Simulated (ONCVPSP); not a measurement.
# An ONCV potential for nitrogen, from input to tests

Task: generate the file, and judge it by its errors in other configurations, its logarithmic derivatives, its ghosts and its cutoff.

Program: ONCVPSP 4.0.1.1 (patched build). Reference atom: PBEsol, scalar-relativistic, spherical and spin-unpolarised. All values are calculated.

**1. The atom and the settings**

The settings as typed:

- element: nitrogen (N, Z = 7)
- type: optimised norm-conserving Vanderbilt (ONCV)
- frozen core: [He]
- valence charge: 5
- reference configuration: 2s1 2p4
- partial waves: 2s: rc 1.15 bohr, ncon 5, nbas 10, qcut 5 1/bohr, 2 projectors, debl 2.5 Ha; 2p: rc 1.75 bohr, ncon 5, nbas 8, qcut 8 1/bohr, 2 projectors, debl 1.6 Ha; d scattering state at 0.45 Ha: rc 1.95 bohr, ncon 4, nbas 9, qcut 4.4 1/bohr, 2 projectors, debl 0.5 Ha
- local potential: polynomial inside 1.05 bohr (lpopt 2, dvloc0 6 Ha)
- core correction: Teter function, fcfact 2.25, rcfact 1.15

The outer shells as boxes (Hund's rule for the drawing; the calculation is spin-unpolarised):

```
[He] core
2s [↑ ]
2p [↑↓][↑ ][↑ ]
```

**2. Generating the potential**

Contents of N.dat:

```
# ATOM AND REFERENCE CONFIGURATION
# atsym  z   nc   nv     iexc    psfile
  N 7.00    1    2  -116133      upf
#
#   n    l    f
    1    0    2.00
    2    0    1.00
    2    1    4.00
#
# PSEUDOPOTENTIAL AND OPTIMIZATION
# lmax
    2
#
#   l,   rc,      ep,       ncon, nbas, qcut
    0    1.15    0.00    5   10    5.00
    1    1.75    0.00    5    8    8.00
    2    1.95    0.45    4    9    4.40
#
# LOCAL POTENTIAL
# lloc, lpopt,  rc(5),   dvloc0
    4    2    1.05    6.00
#
# VANDERBILT-KLEINMAN-BYLANDER PROJECTORs
# l, nproj, debl
    0    2    2.50
    1    2    1.60
    2    2    0.50
#
# MODEL CORE CHARGE
# icmod, fcfact, rcfact
    3    2.25    1.15
#
# LOG DERIVATIVE ANALYSIS
# epsh1, epsh2, depsh
   -2.00    5.00    0.02
#
# OUTPUT GRID
# rlmax, drl
    6.00    0.01
#
# TEST CONFIGURATIONS
# ncnf
    4
# nvcnf
#   n    l    f
    2
    2    0    2.00
    2    1    3.00
#
    2
    2    0    2.00
    2    1    2.00
#
    2
    2    0    2.00
    2    1    1.00
#
    2
    2    0    2.00
    2    1    0.00
#
```

The run is started by

```
$ oncvpsp.x < N.dat > N.out
```

The output, N.out (without the consistency checks and plot data):

```text
ONCVPSP  (Optimized Norm-Conservinng Vanderbilt PSeudopotential)
scalar-relativistic version 4.0.1.1, modified

#   n    l    f        energy (Ha)
    1    0    2.00    -1.4107740E+01
    2    0    1.00    -6.9489454E-01
    2    1    4.00    -2.7418065E-01

Reference configufation results
  iterations    24
  all-electron total energy (Ha)   -5.38215162D+01

Begin loop to  construct optimized pseudo wave functions
and semi-local pseudopoentials for all angular momenta

   Wellstate for l =  0  n =  4
     eigenvalue =   1.8051
     asymptotic potential =   2.3051
     half-point radius =  3.5724

Calculating optimized projector #   1

 for l=   0

    Fraction of norm inside rc  0.448171
    Optimizing pswf for qcut=   4.99 a_B^-1,  ecut=  12.43 Ha
    Residual kinetic energy error=  1.04D-02 Ha

    Energy error per electron        Cutoff
         Ha          eV             Ha
         0.01000     0.27211       12.69
         0.00100     0.02721      121.98
         0.00010     0.00272      216.60
         0.00001     0.00027      241.09

Calculating optimized projector #   2

 for l=   0

    Fraction of norm inside rc  0.072509
    Optimizing pswf for qcut=   4.99 a_B^-1,  ecut=  12.43 Ha
    Residual kinetic energy error=  6.66D-03 Ha

    Energy error per electron        Cutoff
         Ha          eV             Ha
         0.01000     0.27211       10.34
         0.00100     0.02721       22.19
         0.00010     0.00272       87.38
         0.00001     0.00027      259.15

   Wellstate for l =  1  n =  4
     eigenvalue =   1.3258
     asymptotic potential =   1.8258
     half-point radius =  4.4371

Calculating optimized projector #   1

 for l=   1

    Fraction of norm inside rc  0.710175
    Optimizing pswf for qcut=   8.00 a_B^-1,  ecut=  31.99 Ha
    Residual kinetic energy error=  6.59D-06 Ha

    Energy error per electron        Cutoff
         Ha          eV             Ha
         0.01000     0.27211       17.43
         0.00100     0.02721       23.03
         0.00010     0.00272       27.43
         0.00001     0.00027       31.28

Calculating optimized projector #   2

 for l=   1

    Fraction of norm inside rc  0.112673
    Optimizing pswf for qcut=   8.00 a_B^-1,  ecut=  31.99 Ha
    Residual kinetic energy error=  2.95D-05 Ha

    Energy error per electron        Cutoff
         Ha          eV             Ha
         0.01000     0.27211       17.71
         0.00100     0.02721       24.29
         0.00010     0.00272       29.41
         0.00001     0.00027       43.78

   Wellstate for l =  2  n =  3
     eigenvalue =   0.4500
     asymptotic potential =   0.9500
     half-point radius =  4.7851

   Wellstate for l =  2  n =  4
     eigenvalue =   0.9500
     asymptotic potential =   1.4500
     half-point radius =  5.4383

Calculating optimized projector #   1

 for l=   2

    Fraction of norm inside rc  0.088920
    Optimizing pswf for qcut=   4.40 a_B^-1,  ecut=   9.69 Ha
    Residual kinetic energy error=  8.68D-05 Ha

    Energy error per electron        Cutoff
         Ha          eV             Ha
         0.01000     0.27211        2.65
         0.00100     0.02721        6.13
         0.00010     0.00272        9.53
         0.00001     0.00027       46.44

Calculating optimized projector #   2

 for l=   2

    Fraction of norm inside rc  0.157692
    Optimizing pswf for qcut=   4.40 a_B^-1,  ecut=   9.69 Ha
    Residual kinetic energy error=  3.34D-04 Ha

    Energy error per electron        Cutoff
         Ha          eV             Ha
         0.01000     0.27211        4.66
         0.00100     0.02721        8.21
         0.00010     0.00272       11.63
         0.00001     0.00027       35.87

Construct Vanderbilt / Kleinmman-Bylander projectors

B matrix Hermiticity error, ll=   0
   1   2   -1.1451E-04

  Orthonormal projector coefficients  1.0309E+01 -1.8272E+00

B matrix Hermiticity error, ll=   1
   1   2   -4.9588E-05

  Orthonormal projector coefficients -8.4744E+00 -1.8616E+00

B matrix Hermiticity error, ll=   2
   1   2    4.0540E-06

  Orthonormal projector coefficients -6.8170E+00 -1.4274E+00

Model core correction analysis
  based on d2Exc/dn_idn_j

d2excae - all-electron derivatives

   -5.286989D-02   -4.541634D-02
   -4.541955D-02   -4.320188D-02

d2excps - pseudofunction derivatives with no core correction

   -5.264942D-02   -4.704946D-02
   -4.705252D-02   -4.479135D-02

rms 2nd derivative error    1.406121E-03

rmatch, rhocmatch    0.4580    5.6780

Teter function model core charge with specified parameters

d2excps - pseudofunction derivatives with core correction

   -5.094301D-02   -4.659484D-02
   -4.659620D-02   -4.450924D-02

rms 2nd derivative error    1.431382E-03

Pseudoatom total energy   -9.146856

Diagnostic tests using Vanderbilt-Kleinman-Bylander pseudopotentials
  1 or more projectors used as specified by nproj input data

   l    rcore       rmatch      e in        delta e   norm test  slope test

   0   1.1507464   1.1856856  -0.6948945  -0.0000083   1.0000407   1.0000700
   0   1.1507464   1.1856856   1.8051055   0.0000019   1.0001697   1.0001697

   1   1.7596904   1.8131184  -0.2741806  -0.0000014   1.0000248   1.0000324
   1   1.7596904   1.8131184   1.3258194   0.0000105   1.0000715   1.0000715

   2   1.9597466   2.0192487   0.4500000   0.0000047   1.0000262   1.0000262
   2   1.9597466   2.0192487   0.9500000   0.0000075   1.0000415   1.0000415

 Testing for bound ghosts
   n   l    E NL Schr. Eq   E Basis Diag.   E Cutoff

   1   0       -0.694903       -0.680212    336.85

   2   1       -0.274182       -0.271891     97.58

 Testing for highly-localized positive-energy ghosts
       l    <radius>/rc     E Basis Diag.   E Cutoff

Test configuration 0

   n   l     f        eae           eps        diff
   1   0  2.0000  -14.10773985
   2   0  1.0000   -0.69489454   -0.69490286   -8.32D-06
   2   1  4.0000   -0.27418065   -0.27418209   -1.44D-06

    Total energies and differences
      AE_ref= -5.38215162D+01  AE_tst= -5.38215162D+01  dif=  0.00D+00
      PS_ref= -9.14685643D+00  PS_tst= -9.14685643D+00  dif=  4.97D-14
      PSP excitation error= -4.97D-14

Test configuration 1

   n   l     f        eae           eps        diff
   1   0  2.0000  -14.07826094
   2   0  2.0000   -0.67823740   -0.67779188    4.46D-04
   2   1  3.0000   -0.25857614   -0.25758780    9.88D-04

    Total energies and differences
      AE_ref= -5.38215162D+01  AE_tst= -5.42417131D+01  dif= -4.20D-01
      PS_ref= -9.14685643D+00  PS_tst= -9.56733956D+00  dif= -4.20D-01
      PSP excitation error=  2.86D-04

Test configuration 2

   n   l     f        eae           eps        diff
   1   0  2.0000  -14.70031204
   2   0  2.0000   -1.18720198   -1.18511399    2.09D-03
   2   1  2.0000   -0.75697434   -0.75184060    5.13D-03

    Total energies and differences
      AE_ref= -5.38215162D+01  AE_tst= -5.37448299D+01  dif=  7.67D-02
      PS_ref= -9.14685643D+00  PS_tst= -9.07309981D+00  dif=  7.38D-02
      PSP excitation error=  2.93D-03

Test configuration 3

   n   l     f        eae           eps        diff
   1   0  2.0000  -15.51414266
   2   0  2.0000   -1.79931263   -1.79218019    7.13D-03
   2   1  1.0000   -1.37310305   -1.35625546    1.68D-02

    Total energies and differences
      AE_ref= -5.38215162D+01  AE_tst= -5.26887532D+01  dif=  1.13D+00
      PS_ref= -9.14685643D+00  PS_tst= -8.02708971D+00  dif=  1.12D+00
      PSP excitation error=  1.30D-02

Test configuration 4

   n   l     f        eae           eps        diff
   1   0  2.0000  -16.50284249
   2   0  2.0000   -2.49361961   -2.47292940    2.07D-02

    Total energies and differences
      AE_ref= -5.38215162D+01  AE_tst= -5.09657752D+01  dif=  2.86D+00
      PS_ref= -9.14685643D+00  PS_tst= -6.33291866D+00  dif=  2.81D+00
      PSP excitation error=  4.18D-02
```

Wall time 2.5 s (1 thread of Intel Xeon 6975P-C, shared host).

Partial waves on a coarse radial grid (AE all-electron, PS pseudo):

```
r (bohr)    2s AE   2s PS   2p AE   2p PS
   0.098  -0.3806  0.1000  0.0706  0.0303
   0.195  -0.3030  0.2049  0.2067  0.1142
   0.292  -0.0720  0.3055  0.3504  0.2374
   0.390   0.1861  0.4063  0.4794  0.3815
   0.488   0.4155  0.5126  0.5844  0.5237
   0.585   0.5966  0.6090  0.6640  0.6451
   0.682   0.7296  0.6952  0.7208  0.7361
   0.780   0.8193  0.7842  0.7577  0.7932
   0.878   0.8710  0.8574  0.7772  0.8183
   0.975   0.8924  0.8906  0.7829  0.8186
   1.072   0.8908  0.8908  0.7778  0.8030
   1.170   0.8720  0.8720  0.7643  0.7788
   1.268   0.8409  0.8409  0.7446  0.7512
   1.365   0.8019  0.8018  0.7206  0.7229
   1.463   0.7572  0.7572  0.6934  0.6939
   1.560   0.7101  0.7101  0.6644  0.6645
   1.658   0.6615  0.6614  0.6340  0.6340
   1.755   0.6134  0.6134  0.6034  0.6034
   1.852   0.5665  0.5665  0.5728  0.5728
   1.950   0.5208  0.5207  0.5422  0.5421
   2.047   0.4776  0.4776  0.5125  0.5125
   2.145   0.4365  0.4365  0.4833  0.4833
   2.242   0.3983  0.3983  0.4554  0.4554
   2.340   0.3624  0.3624  0.4283  0.4283
   2.438   0.3291  0.3291  0.4023  0.4023
   2.535   0.2987  0.2987  0.3778  0.3778
```

Densities times 4π (e/bohr³); a dash where the program caps the true core:

```
r (bohr)  pseudo valence  true core  model core
   0.098           1.421          –       11.44
   0.292           3.739          –       4.685
   0.488            5.71      3.899       0.632
   0.682           5.699      0.349     0.01206
   0.878           4.429    0.03206   0.0002691
   1.072           2.935    0.00312   1.565e-06
   1.268           1.844  0.0003054   1.501e-06
   1.463           1.168  3.092e-05   9.868e-07
   1.658          0.7443  3.234e-06           0
   1.852          0.4762  3.454e-07           0
   2.047          0.3052          0           0
   2.242          0.1966          0           0
   2.438          0.1272          0           0
```

**3. The configuration tests of the same run**

Excitation and ionisation energies from 2s1 2p4, with the error of the potential.

```csv
valence configuration,charge,ΔE all-electron (eV),error AE − PS (meV)
2s2 2p3,0,-11.434,+7.8
2s2 2p2,+1,2.087,+80
2s2 2p1,+2,30.824,+354
2s2 2p0,+3,77.709,+1137
```

**4. Does it scatter like the atom?**

Taken from the files of the generation run. The phase is arctan(r·R′/R) of the radial function R, unwrapped, with energies in Ha. A pole is an energy at which the radial function vanishes at the test radius. The pseudo phase is shifted by a multiple of π to meet the all-electron one at the reference energy. Levels narrower than the energy grid can be missing from the poles. The last column is the largest difference on the grid between −0.5 and +0.5 Ha.

```tsv
channel	radius (bohr)	reference (Ha)	poles AE	poles PS	window around the reference with phases within 0.05 rad (Ha)	largest difference near zero (rad)
s	1.16	-0.69	2.62	2.62	the whole range	0.000
p	1.78	-0.27	0.29	0.29	the whole range	0.000
d	1.98	0.45	2.70	2.70	below 4.8	0.000
```

Phases (rad) along the scan:

```
E (Ha)    p AE    p PS    s AE    s PS
 -1.98   1.127   1.127   0.057   0.057
 -1.62   1.033   1.033  -0.264  -0.264
 -1.26   0.859   0.859  -0.570  -0.570
 -0.90   0.443   0.443  -0.818  -0.818
 -0.54  -0.516  -0.516  -1.002  -1.002
 -0.18  -1.221  -1.221  -1.138  -1.138
  0.18  -1.510  -1.510  -1.240  -1.240
  0.54  -1.680  -1.680  -1.319  -1.319
  0.90  -1.831  -1.831  -1.381  -1.381
  1.26  -2.027  -2.027  -1.432  -1.432
  1.62  -2.384  -2.384  -1.475  -1.475
  1.98  -3.116  -3.115  -1.513  -1.513
  2.34  -3.863  -3.861  -1.547  -1.547
  2.70  -4.218  -4.217  -1.578  -1.578
  3.06  -4.391  -4.389  -1.607  -1.607
  3.42  -4.490  -4.489  -1.635  -1.635
  3.78  -4.557  -4.555  -1.663  -1.663
  4.14  -4.606  -4.604  -1.691  -1.691
  4.50  -4.645  -4.642  -1.721  -1.721
  4.86  -4.678  -4.675  -1.753  -1.753
```

**5. Plane-wave cutoff and ghosts**

Read off the output, the cutoffs (Ha) at which the residual kinetic energy of the hardest occupied pseudo-wave falls to 1 and 0.1 mHa per electron: 122 Ha and 217 Ha.

The program's own ghost test: no bound ghost flagged; no localised positive-energy state flagged.

Cutoff (Ha) at which the first wave of each channel reaches a given error (Ha per electron):

```
  error      s     p     d
1.0e-02   12.7  17.4   2.7
3.2e-03   34.6  20.4   4.4
1.0e-03  122.0  23.0   6.1
3.2e-04  196.9  25.4   7.8
1.0e-04  216.6  27.4   9.5
3.2e-05  230.4  29.4  16.3
1.0e-05  241.1  31.3  46.4
```

**6. What came out**

```
                                                quantity                   value
  cutoffs for 1 and 0.1 mHa per electron, occupied waves       122 Ha and 217 Ha
                                            bound ghosts              none found
                                          GHOST(+) flags      none at low energy
                            largest test error (AE − PS)  +1137 meV, for 2s2 2p0
largest phase difference near zero energy, channels read               0.000 rad
 rms error of d²Exc/dn², without and with the model core       1.41 and 1.43 mHa
```

What this shows: By total energies transferability is poor: the largest error is 1137 meV on 77.7 eV, for 2s2 2p0. That test lies far up in energy; among those under 40 eV, nearer to bonding, the largest error is 354 meV. It counts as very hard, with 122 Ha needed at the looser tolerance. At the looser tolerance the 2s wave is the slowest; 2p needs 23 Ha. It is free of bound ghosts as far as tested. Near zero energy the phases of the channels with partial waves agree within 0.001 rad.
